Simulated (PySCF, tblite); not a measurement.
# C₃H₁₂GaNSi: geometry, infrared bands and NMR shifts

Wanted: the infrared bands and NMR shifts of C₃H₁₂GaNSi (`[CH3][Ga]([CH3])[NH]C[SiH3]`), by calculation.

The runs use tblite 0.8.0 and PySCF 2.14.0, with density-fitted response routines of our own; the level of theory stands in each step. All values are computed, except where a source is named. Atoms count from 0, in the outputs and in this text.

## Step 1: Starting geometry

18 atoms, charge 0, multiplicity 1; geometry from: force field or distance geometry start.

Bonds of the start (Å): C0–Ga1 1.93, Ga1–C2 1.93, Ga1–N3 1.90, N3–C4 1.46, C4–Si5 1.88, C0–H6 1.12, C0–H7 1.11, C0–H8 1.12, C2–H9 1.13, C2–H10 1.13, C2–H11 1.10, N3–H12 1.02, C4–H13 1.14, C4–H14 1.10, Si5–H15 1.47, Si5–H16 1.49, Si5–H17 1.47.

## Step 2: Relaxing the molecule with GFN2-xTB

The job: settings as JSON, then the geometry in Å.

```
{"job": {"kind": "relax", "xc": "GFN2-xTB", "basis": "xTB"}, "charge": 0, "multiplicity": 1}
C     -0.745600     2.101400    -0.355400
Ga    -1.101500     0.211200    -0.258000
C     -2.461800    -1.037400     0.309000
N      0.216200    -0.746100    -1.244700
C      1.470300    -1.244600    -0.689000
Si     2.364600     0.304300    -0.098100
H     -1.720400     2.470400    -0.758300
H     -0.627800     2.352000     0.723100
H      0.074100     2.620400    -0.906600
H     -2.923200    -1.231800    -0.702400
H     -3.339000    -0.869600     1.000200
H     -1.896800    -1.906500     0.678800
H     -0.368600    -1.457600    -1.693900
H      2.094900    -1.726600    -1.509400
H      1.344000    -1.908600     0.176700
H      3.574800    -0.033500     0.660000
H      2.655500     1.082500    -1.333700
H      1.381600     1.026400     0.725600
```

Launch:

```console
> OMP_NUM_THREADS=1 python probes_run.py task.json out
```

This one command runs all jobs of the session in turn.

The log of the run:

```text
step      E/eV     max force
  0    -498.35535    2.243
  1    -498.57738    1.147
  2    -498.70859    0.800
  3    -498.78967    0.798
  4    -498.91344    0.970
  5    -498.98475    0.950
  6    -499.03967    0.664
  7    -499.08101    0.513
  8    -499.10882    0.473
  9    -499.12347    0.374
 10    -499.13415    0.272
 11    -499.14309    0.216
 12    -499.14905    0.189
 13    -499.15343    0.161
 14    -499.15868    0.205
 15    -499.16614    0.249
 16    -499.17598    0.304
 17    -499.18595    0.302
 18    -499.19329    0.217
 19    -499.19834    0.173
 20    -499.20441    0.186
 21    -499.21211    0.242
 22    -499.21887    0.223
 23    -499.22361    0.152
 24    -499.22712    0.186
 25    -499.23098    0.186
 26    -499.23636    0.202
 27    -499.24247    0.197
 28    -499.24748    0.161
 29    -499.25108    0.161
 30    -499.25461    0.133
 31    -499.25843    0.156
 32    -499.26164    0.146
 33    -499.26389    0.117
 34    -499.26587    0.131
 35    -499.26844    0.136
 36    -499.27258    0.167
 37    -499.27899    0.212
 38    -499.28694    0.199
 39    -499.29365    0.165
 40    -499.29863    0.169
 41    -499.30323    0.170
 42    -499.30706    0.222
 43    -499.31125    0.187
 44    -499.31545    0.125
 45    -499.31864    0.114
 46    -499.32137    0.150
 47    -499.32484    0.187
 48    -499.32817    0.213
 49    -499.33143    0.160
 50    -499.33408    0.143
 51    -499.33622    0.134
 52    -499.33828    0.163
 53    -499.34067    0.131
 54    -499.34339    0.120
 55    -499.34484    0.135
 56    -499.34657    0.107
 57    -499.34835    0.105
 58    -499.35093    0.136
 59    -499.35408    0.185
 60    -499.35753    0.218
 61    -499.36055    0.167
 62    -499.36293    0.116
 63    -499.36492    0.123
 64    -499.36691    0.158
 65    -499.36906    0.151
 66    -499.37102    0.112
 67    -499.37220    0.085
 68    -499.37343    0.076
 69    -499.37450    0.074
 70    -499.37547    0.073
 71    -499.37603    0.049
 72    -499.37631    0.045
 73    -499.37654    0.039
 74    -499.37689    0.070
 75    -499.37737    0.087
 76    -499.37793    0.069
 77    -499.37846    0.071
 78    -499.37892    0.061
 79    -499.37934    0.063
 80    -499.37970    0.063
 81    -499.38000    0.046
 82    -499.38033    0.055
 83    -499.38087    0.066
 84    -499.38179    0.104
 85    -499.38305    0.118
 86    -499.38424    0.078
 87    -499.38499    0.067
 88    -499.38545    0.051
 89    -499.38591    0.067
 90    -499.38637    0.060
 91    -499.38668    0.036
 92    -499.38691    0.046
 93    -499.38723    0.053
 94    -499.38773    0.061
 95    -499.38839    0.063
 96    -499.38896    0.044
 97    -499.38932    0.042
 98    -499.38954    0.041
 99    -499.38975    0.045
100    -499.38998    0.037
101    -499.39022    0.033
102    -499.39046    0.041
103    -499.39076    0.051
104    -499.39118    0.072
105    -499.39173    0.074
106    -499.39241    0.063
107    -499.39330    0.077
108    -499.39443    0.084
109    -499.39566    0.081
110    -499.39657    0.084
111    -499.39730    0.066
112    -499.39802    0.067
113    -499.39910    0.092
114    -499.40007    0.089
115    -499.40091    0.066
116    -499.40167    0.061
117    -499.40252    0.072
118    -499.40373    0.122
119    -499.40502    0.135
120    -499.40677    0.123
121    -499.40809    0.126
122    -499.40925    0.127
123    -499.40983    0.116
124    -499.41040    0.079
125    -499.41111    0.069
126    -499.41171    0.055
127    -499.41211    0.047
128    -499.41237    0.028
129    -499.41256    0.031
130    -499.41275    0.029
131    -499.41307    0.038
132    -499.41353    0.043
133    -499.41395    0.040
134    -499.41417    0.053
135    -499.41439    0.046
136    -499.41456    0.027
137    -499.41478    0.018
138    -499.41492    0.023
139    -499.41510    0.027
140    -499.41530    0.033
141    -499.41558    0.033
142    -499.41594    0.035
143    -499.41628    0.034
144    -499.41650    0.033
145    -499.41665    0.035
146    -499.41678    0.028
147    -499.41698    0.027
148    -499.41719    0.029
149    -499.41732    0.024
150    -499.41738    0.019
151    -499.41742    0.016
152    -499.41745    0.010
153    -499.41747    0.009
```

The steps of the relaxation: (not every step is listed)

```
step  energy from step 0 (eV)  largest force (eV/Å)
   0                   0.0000                2.2432
   1                  -0.2220                1.1469
   2                  -0.3532                0.7996
   3                  -0.4343                0.7978
   4                  -0.5581                0.9699
   5                  -0.6294                0.9499
   6                  -0.6843                0.6637
   7                  -0.7257                0.5127
   8                  -0.7535                0.4726
  22                  -0.8635                0.2230
  36                  -0.9172                0.1673
  50                  -0.9787                0.1431
  64                  -1.0116                0.1577
  78                  -1.0236                0.0608
  92                  -1.0316                0.0463
 106                  -1.0371                0.0631
 120                  -1.0514                0.1235
 134                  -1.0588                0.0530
 148                  -1.0618                0.0288
 149                  -1.0620                0.0235
 150                  -1.0620                0.0190
 151                  -1.0621                0.0162
 152                  -1.0621                0.0099
 153                  -1.0621                0.0093
```

Distances of close pairs at the start and the end, largest changes first:

```
  bond  before (Å)  after (Å)  change (Å)
C0–Ga1       1.926      2.038      +0.112
Ga1–C2       1.932      2.043      +0.111
Ga1–N3       1.904      1.838      -0.067
C4–H13       1.138      1.100      -0.038
C2–H10       1.129      1.093      -0.036
 C2–H9       1.129      1.094      -0.035
 C0–H6       1.117      1.093      -0.024
 C0–H8       1.116      1.092      -0.024
```

The next job starts from the end point, and lists it.

## Step 3: Vibrational analysis with GFN2-xTB

The job: settings as JSON, then the geometry in Å.

```
{"job": {"kind": "ir", "xc": "GFN2-xTB", "basis": "xTB"}, "charge": 0, "multiplicity": 1}
C     -0.803829     2.023177    -0.008463
Ga    -1.044051     0.011669    -0.230684
C     -2.880262    -0.884059    -0.238265
N      0.271086    -1.250216    -0.464721
C      1.723996    -1.259073    -0.562612
Si     2.503988     0.460253    -0.346172
H     -1.781547     2.461190     0.209344
H     -0.124755     2.275980     0.807515
H     -0.420612     2.491022    -0.917882
H     -3.189299    -1.138967    -1.255857
H     -3.636162    -0.214041     0.179015
H     -2.879389    -1.807496     0.347102
H     -0.091784    -2.195609    -0.576604
H      2.037151    -1.665153    -1.536285
H      2.149400    -1.931585     0.197456
H      3.955049     0.285336    -0.470925
H      2.018112     1.363119    -1.399201
H      2.184148     0.980771     0.990823
```

The log of the run:

```text
mode    cm-1     km/mol
  1     -32.7      0.01
  2      23.1      0.26
  3      42.9      0.18
  4     104.6      0.94
  5     117.0      1.20
  6     124.8      4.13
  7     131.0      5.46
  8     146.9      2.05
  9     208.7      5.20
 10     340.6     13.68
 11     419.6     30.36
 12     445.3      3.41
 13     503.6     27.79
 14     504.8     63.01
 15     518.7     63.75
 16     561.3    131.26
 17     577.7      5.91
 18     615.0     54.76
 19     622.0     93.55
 20     675.9    149.34
 21     717.4     14.53
 22     766.6     54.20
 23     773.5    294.58
 24     785.5    234.26
 25     799.4    178.75
 26    1112.2     64.30
 27    1176.9     12.60
 28    1184.9     12.61
 29    1259.1      4.67
 30    1270.0      0.08
 31    1342.8      2.55
 32    1443.4      1.25
 33    1447.3      1.61
 34    1449.1      0.04
 35    1454.5      0.39
 36    1484.3      8.59
 37    2192.5    153.95
 38    2198.0    369.43
 39    2233.0    363.96
 40    2822.9     96.10
 41    2862.4    106.08
 42    2939.0     30.93
 43    2940.5     15.38
 44    2944.4      7.95
 45    2949.3     63.09
 46    2954.9     33.70
 47    2964.7     33.83
 48    3283.6     17.15
```

Which atoms move in the most intense modes:

```
cm⁻¹  km/mol                                   atoms
 561   131.3  H15 42 %, Si5 13 %, H16 11 %, H17 11 %
 676   149.3     H6 29 %, H10 17 %, H7 12 %, C0 11 %
 774   294.6  H16 35 %, H17 35 %, Si5 14 %, H15 10 %
 786   234.3            H17 31 %, H16 31 %, H15 27 %
 799   178.8   H13 21 %, H15 20 %, H14 20 %, C4 18 %
2192   153.9                      H17 69 %, H16 29 %
2198   369.4                      H16 68 %, H17 28 %
2233   364.0                                H15 97 %
```

## Step 4: NMR shieldings: PBE0/pcSseg-1

Same as in step 3 but for these lines:

```diff
@@ -1,2 +1,2 @@
-{"job": {"kind": "ir", "xc": "GFN2-xTB", "basis": "xTB"}, "charge": 0, "multiplicity": 1}
+{"job": {"kind": "nmr", "xc": "PBE0", "basis": "pcSseg-1"}, "charge": 0, "multiplicity": 1}
 C     -0.803829     2.023177    -0.008463
```

Level: GIAO PBE0/pcSseg-1 NMR shielding, non-relativistic, gas phase.

The log of the run:

```text
coarse grid: 64152 points
cycle   1  E = -2389.6803703191  dE = -4.881e-01  |g| = 1.085e+00  |ddm| = 3.769e+00
cycle   2  E = -2389.5362886612  dE =  1.441e-01  |g| = 1.398e+00  |ddm| = 1.410e+00
cycle   3  E = -2389.8088170222  dE = -2.725e-01  |g| = 1.990e-01  |ddm| = 9.698e-01
cycle   4  E = -2389.8166874260  dE = -7.870e-03  |g| = 7.668e-02  |ddm| = 1.946e-01
cycle   5  E = -2389.8178735071  dE = -1.186e-03  |g| = 9.402e-03  |ddm| = 5.974e-02
cycle   6  E = -2389.8178899286  dE = -1.642e-05  |g| = 3.106e-03  |ddm| = 1.182e-02
cycle   7  E = -2389.8178920794  dE = -2.151e-06  |g| = 6.755e-04  |ddm| = 2.849e-03
final grid: 134296 points
cycle   8  E = -2389.8178793642  dE = -2.849e-08  |g| = 7.281e-04  |ddm| = 2.006e-03
cycle   9  E = -2389.8178793110  dE =  5.329e-08  |g| = 8.563e-04  |ddm| = 1.299e-03
cycle  10  E = -2389.8178794981  dE = -1.871e-07  |g| = 8.166e-05  |ddm| = 6.845e-04
cycle  11  E = -2389.8178794987  dE = -5.975e-10  |g| = 1.115e-05  |ddm| = 3.785e-05
converged SCF energy = -2389.8178794987

GIAO shielding tensors (ppm)
atom      isotropic    diamagn.    paramagn.     s11        s22        s33       span
  0 C      184.611     253.538     -68.928    177.905    182.179    193.748     15.843
  1 Ga    1251.402    2641.868   -1390.466   1146.050   1237.208   1370.948    224.898
  2 C      189.957     253.144     -63.188    184.480    186.426    198.964     14.484
  3 N      172.153     326.113    -153.960    109.462    201.205    205.793     96.331
  4 C      150.659     245.653     -94.994    124.950    137.795    189.232     64.282
  5 Si     417.608     879.705    -462.098    388.148    405.699    458.976     70.828
  6 H       31.252      30.198       1.054     25.789     28.869     39.099     13.310
  7 H       31.222      32.226      -1.005     26.393     29.320     37.953     11.560
  8 H       31.192      31.309      -0.117     26.731     28.766     38.079     11.348
  9 H       31.578      30.074       1.503     26.803     28.682     39.249     12.446
 10 H       31.687      30.248       1.439     26.379     29.238     39.443     13.064
 11 H       31.688      31.315       0.373     26.423     29.451     39.189     12.765
 12 H       28.778      34.490      -5.713     19.235     30.955     36.143     16.908
 13 H       28.306      28.442      -0.137     22.586     27.005     35.326     12.739
 14 H       28.305      29.102      -0.797     22.590     27.046     35.278     12.687
 15 H       27.848      28.554      -0.706     24.435     25.344     33.767      9.332
 16 H       27.654      30.341      -2.687     24.237     27.599     31.128      6.891
 17 H       27.635      30.462      -2.827     24.389     27.243     31.273      6.884
```

Run time: 35 s. Hardware: 1 thread of Arm Neoverse V1, shared host; peak memory 0.8 GiB.

The references, computed at this level on geometries of the same kind, shield at (ppm): ¹H TMS 31.72, ¹³C TMS 186.9, ²⁹Si TMS 349.2, ¹⁵N NH3 267.7. Their shielding less the atom's gives the shift. The references are single molecules in the gas phase, so shifts against H2O, NH3, PH3, H3PO4 or CFCl3 are not on the usual liquid scales and can be off by tens of ppm. Atoms listed in one row are averaged.

```
                   atoms                                environment  σ (ppm)  δ (ppm)
                      C4                 sp3 CH2 bonded to N and Si    150.7     36.3
                  C0, C2                 methyl carbon bonded to Ga    187.3     -0.4
           H15, H16, H17          hydrogen on a silicon bonded to C    27.71     4.00
                H13, H14  hydrogen on an sp3 CH2 bonded to N and Si    28.31     3.41
                     H12     hydrogen on a nitrogen bonded to C, Ga    28.78     2.94
H6, H7, H8, H9, H10, H11   hydrogen on a methyl carbon bonded to Ga    31.44     0.28
                     Ga1                        Ga bonded to 2 C, N     1251        –
                      N3                nitrogen bonded to C, Ga, H    172.2     95.6
                     Si5                   silicon bonded to C, 3 H    417.6    -68.4
```

Charges from the same density, by scheme (e):

```
 atoms  Mulliken    IAO  Hirshfeld  ESP fit
C0, C2     -0.67  -0.71      -0.25    -0.73
   Ga1      0.91   0.77       0.48     0.87
    N3     -0.78  -0.60      -0.28    -0.86
    C4     -0.26  -0.41      -0.12    -0.01
   Si5      0.45   0.60       0.31     0.29
```

Mayer bond orders: C0–Ga1 0.92, Ga1–C2 0.90, Ga1–N3 0.96, N3–C4 0.96, C4–Si5 0.94.

## Step 5: Summary of results

```
                                                               quantity                       value
                              strongest single infrared mode (GFN2-xTB)       2198 cm⁻¹, 369 km/mol
                                           zero-point energy (GFN2-xTB)               83.5 kcal/mol
¹³C shifts against TMS (PBE0/pcSseg-1, means over atoms taken as alike)              36.3, -0.4 ppm
 ¹H shifts against TMS (PBE0/pcSseg-1, means over atoms taken as alike)  4.00, 3.41, 2.94, 0.28 ppm
                                 ¹⁵N shifts against NH3 (PBE0/pcSseg-1)                    95.6 ppm
                                ²⁹Si shifts against TMS (PBE0/pcSseg-1)                   -68.4 ppm
                                       shieldings of Ga (PBE0/pcSseg-1)              Ga1 1251.4 ppm
```

In words: Relaxing lowered the energy by 1.062 eV in 153 steps; the close pair that moved most is C0–Ga1, from 1.926 to 2.038 Å. The lowest mode is imaginary (33i cm⁻¹), so the xTB geometry is not a minimum. The strongest single mode, at 2198 cm⁻¹, moves mainly H16. Unscaled tight-binding wavenumbers are off by several per cent, some by more. Its intensities can rank the bands wrongly. At PBE0/pcSseg-1: The widest tensor belongs to Ga1: span 225 ppm, with a paramagnetic part of -1390 ppm. Spin-orbit coupling is left out, which matters for shieldings and couplings at and beside the heavy atoms.
